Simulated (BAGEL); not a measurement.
**triplet SiH3O3F at 5 levels**

Wanted: a comparison of 5 runs (UHF/STO-3G, UHF/3-21G, ROHF/6-31G*, UHF/6-31G*, ROHF/def2-SVP) of triplet SiH3O3F. 

The results are computed with BAGEL 1.2.2.

## (1) Starting point

SiH3O3F: 8 atoms, total charge 0, spin state triplet. As SMILES of the parent species, `O[Si](O)(O)F`. Geometry: relaxed at PBE0-D4/def2-TZVP. This is one conformer, not always the lowest. That shape belongs to the parent species and isn't relaxed for this state.

Bond lengths: O1–Si2 1.619 Å, Si2–O3 1.619 Å, Si2–O4 1.619 Å, Si2–F5 1.594 Å, O1–H6 0.958 Å, O3–H7 0.958 Å, O4–H8 0.958 Å. Angles: O1–Si2–O3 109.9°, O1–Si2–O4 109.9°, O1–Si2–F5 109.0°, O3–Si2–O4 109.9°, O3–Si2–F5 109.0°, O4–Si2–F5 109.1°, Si2–O1–H6 118.5°, Si2–O3–H7 118.5°, Si2–O4–H8 118.5°.

## (2) A single-point energy at UHF/STO-3G (density fitting with qzvpp-jkfit) (run 1)

File input.json:

```json
{ "bagel": [

{
  "title": "molecule",
  "basis": "sto-3g",
  "df_basis": "qzvpp-jkfit",
  "angstrom": true,
  "geometry": [
    { "atom": "O", "xyz": [      -0.014900,       1.553700,      -0.307600 ] },
    { "atom": "Si", "xyz": [       0.050600,      -0.048800,      -0.087900 ] },
    { "atom": "O", "xyz": [       0.980100,      -0.392200,       1.192300 ] },
    { "atom": "O", "xyz": [      -1.441000,      -0.634600,       0.141700 ] },
    { "atom": "F", "xyz": [       0.682000,      -0.726300,      -1.385600 ] },
    { "atom": "H", "xyz": [      -0.516400,       1.893600,      -1.049300 ] },
    { "atom": "H", "xyz": [       1.899300,      -0.124100,       1.175200 ] },
    { "atom": "H", "xyz": [      -1.547700,      -1.578300,       0.265400 ] }
  ]
},

{ "title": "uhf", "nopen": 2 },

{ "title": "print", "file": "orbitals.molden", "orbitals": true }

]}
```

On the command line:

```console
$ BAGEL_NUM_THREADS=1 BAGEL input.json > input.out
```

What it wrote:

```text
* using 1 threads per process

  ===============================================================
  ===============================================================

  *** Geometry ***

  { "atom" : "O", "xyz" : [     -0.028157,      2.936067,     -0.581280 ] },
  { "atom" : "Si", "xyz" : [      0.095620,     -0.092219,     -0.166107 ] },
  { "atom" : "O", "xyz" : [      1.852121,     -0.741151,      2.253120 ] },
[... 4 lines of this table left out ...]
  { "atom" : "H", "xyz" : [     -2.924729,     -2.982555,      0.501533 ] },

  Number of auxiliary basis functions:      490

  Since a DF basis is specified, we compute 2- and 3-index integrals:
    o Being stored without compression. Storage requirement is 0.004 GB

  Number of basis functions:       32
  Number of electrons      :       50

    * METHOD: MOLECULE                             0.17

  *** Open-shell HF ***

  === Nuclear Repulsion ===
   270.1001770862

      * DIIS with orbital gradients will be used.

  === UHF iteration (sto-3g) ===
      0       -606.42046605          0.03149624           0.04
      1       -606.53645331          0.00772242           0.04
      2       -606.54867531          0.00336929           0.04
[... 59 lines of this table left out ...]
     62       -606.55566841          0.00000001           0.04
    * SCF iteration converged.

    * S^2 (UHF) is 2.0276

    * Permanent dipole moment:
           (    0.263094,    -0.270510,     0.484019) a.u.

    * METHOD: UHF                                  2.77

    * METHOD: PRINT                                0.00

  ===============================================================
```

Wall time 3.3 s (1 thread of Arm Neoverse V1, shared host); peak memory 0.081 GiB.

## (3) A single-point energy at UHF/3-21G (density fitting with qzvpp-jkfit) (run 2)

File hf.json:

```json
{ "bagel" : [

{
  "title" : "molecule",
  "basis" : "3-21g",
  "df_basis" : "qzvpp-jkfit",
  "angstrom" : true,
  "geometry" : [
    { "atom" : "O", "xyz" : [      -0.014900,       1.553700,      -0.307600 ] },
    { "atom" : "Si", "xyz" : [       0.050600,      -0.048800,      -0.087900 ] },
    { "atom" : "O", "xyz" : [       0.980100,      -0.392200,       1.192300 ] },
    { "atom" : "O", "xyz" : [      -1.441000,      -0.634600,       0.141700 ] },
    { "atom" : "F", "xyz" : [       0.682000,      -0.726300,      -1.385600 ] },
    { "atom" : "H", "xyz" : [      -0.516400,       1.893600,      -1.049300 ] },
    { "atom" : "H", "xyz" : [       1.899300,      -0.124100,       1.175200 ] },
    { "atom" : "H", "xyz" : [      -1.547700,      -1.578300,       0.265400 ] }
  ]
},

{ "title" : "uhf", "nopen" : 2 },

{ "title" : "print", "file" : "orbitals.molden", "orbitals" : true }

]}
```

On the command line:

```console
$ BAGEL_NUM_THREADS=1 BAGEL hf.json > hf.out
```

What it wrote:

```text
* using 1 threads per process

  ===============================================================
  ===============================================================

  *** Geometry ***

  { "atom" : "O", "xyz" : [     -0.028157,      2.936067,     -0.581280 ] },
  { "atom" : "Si", "xyz" : [      0.095620,     -0.092219,     -0.166107 ] },
  { "atom" : "O", "xyz" : [      1.852121,     -0.741151,      2.253120 ] },
[... 4 lines of this table left out ...]
  { "atom" : "H", "xyz" : [     -2.924729,     -2.982555,      0.501533 ] },

  Number of auxiliary basis functions:      490

  Since a DF basis is specified, we compute 2- and 3-index integrals:
    o Being stored without compression. Storage requirement is 0.012 GB

  Number of basis functions:       55
  Number of electrons      :       50

    * METHOD: MOLECULE                             0.18

  *** Open-shell HF ***

  === Nuclear Repulsion ===
   270.1001770862

      * DIIS with orbital gradients will be used.

  === UHF iteration (3-21g) ===
      0       -610.99242703          0.05783336           0.08
      1       -611.15952484          0.03165441           0.08
      2       -611.20104738          0.01774737           0.08
[... 76 lines of this table left out ...]
     79       -611.22086127          0.00000001           0.08
    * SCF iteration converged.

    * S^2 (UHF) is 2.0418

    * Permanent dipole moment:
           (   -0.076967,    -0.116691,    -0.032154) a.u.

    * METHOD: UHF                                  6.47

    * METHOD: PRINT                                0.01

  ===============================================================
```

Run time: 6.9 s. Hardware: 1 thread of Arm Neoverse V1, shared host; peak memory 0.088 GiB.

Runs 3 to 4 aren't shown in full; the table further down has their settings and results.

## (4) The energy at ROHF/def2-SVP (density fitting with qzvpp-jkfit) (run 5)

Changes to input.json since step 2:

```diff
@@ -4,3 +4,3 @@
   "title": "molecule",
-  "basis": "sto-3g",
+  "basis": "svp",
   "df_basis": "qzvpp-jkfit",
@@ -19,3 +19,3 @@
 
-{ "title": "uhf", "nopen": 2 },
+{ "title": "rohf", "nopen": 2 },
```

On the command line:

```console
$ BAGEL_NUM_THREADS=1 BAGEL input.json > input.out
```

What it wrote:

```text
* using 1 threads per process

  ===============================================================
  ===============================================================

  *** Geometry ***

  { "atom" : "O", "xyz" : [     -0.028157,      2.936067,     -0.581280 ] },
  { "atom" : "Si", "xyz" : [      0.095620,     -0.092219,     -0.166107 ] },
  { "atom" : "O", "xyz" : [      1.852121,     -0.741151,      2.253120 ] },
[... 4 lines of this table left out ...]
  { "atom" : "H", "xyz" : [     -2.924729,     -2.982555,      0.501533 ] },

  Number of auxiliary basis functions:      490

  Since a DF basis is specified, we compute 2- and 3-index integrals:
    o Being stored without compression. Storage requirement is 0.031 GB

  Number of basis functions:       89
  Number of electrons      :       50

    * METHOD: MOLECULE                             0.23

  *** Open-shell HF ***

  === Nuclear Repulsion ===
   270.1001770862

      * DIIS with orbital gradients will be used.

  === ROHF iteration (svp) ===
      0       -613.86641362          0.04302662           0.15
      1       -614.07492885          0.02690390           0.14
      2       -614.14044123          0.01630152           0.14
[... 67 lines of this table left out ...]
     70       -614.17802027          0.00000001           0.14
    * SCF iteration converged.

    * S^2 (ROHF) is 2.0000

    * Permanent dipole moment:
           (   -0.249463,     0.098512,    -0.312444) a.u.

    * METHOD: ROHF                                10.37

    * METHOD: PRINT                                0.02

  ===============================================================
```

Wall time 11 s (1 thread of Arm Neoverse V1, shared host); peak memory 0.13 GiB.

## (5) All runs side by side

| run | level | energy (Eh) | dipole moment (D) | ⟨S²⟩ | wall time |
| --- | --- | --- | --- | --- | --- |
| 1 | UHF/STO-3G (density fitting with qzvpp-jkfit) | -606.555668 | 1.56 | 2.028 | 3.3 s |
| 2 | UHF/3-21G (density fitting with qzvpp-jkfit) | -611.220861 | 0.36 | 2.042 | 6.9 s |
| 3 | ROHF/6-31G* (density fitting with qzvpp-jkfit, spherical functions) | -614.499150 | 0.89 | 2.000 | 11 s |
| 4 | UHF/6-31G* (density fitting with qzvpp-jkfit, spherical functions) | -614.514432 | 0.90 | 2.051 | 10 s |
| 5 | ROHF/def2-SVP (density fitting with qzvpp-jkfit) | -614.178020 | 1.05 | 2.000 | 11 s |

## (6) What came out

| quantity | value |
| --- | --- |
| run 5: total energy | -614.17802 Eh |
| run 5: dipole moment | 1.05 D |
| run 5: ⟨S²⟩ | 2.000 |

What this shows: The dipole moment runs from 0.36 D (UHF/3-21G) to 1.56 D (UHF/STO-3G). In run 1 the basis is minimal, so dipoles, gaps and forces are rough. All runs together took 42 s, the longest 11 s.
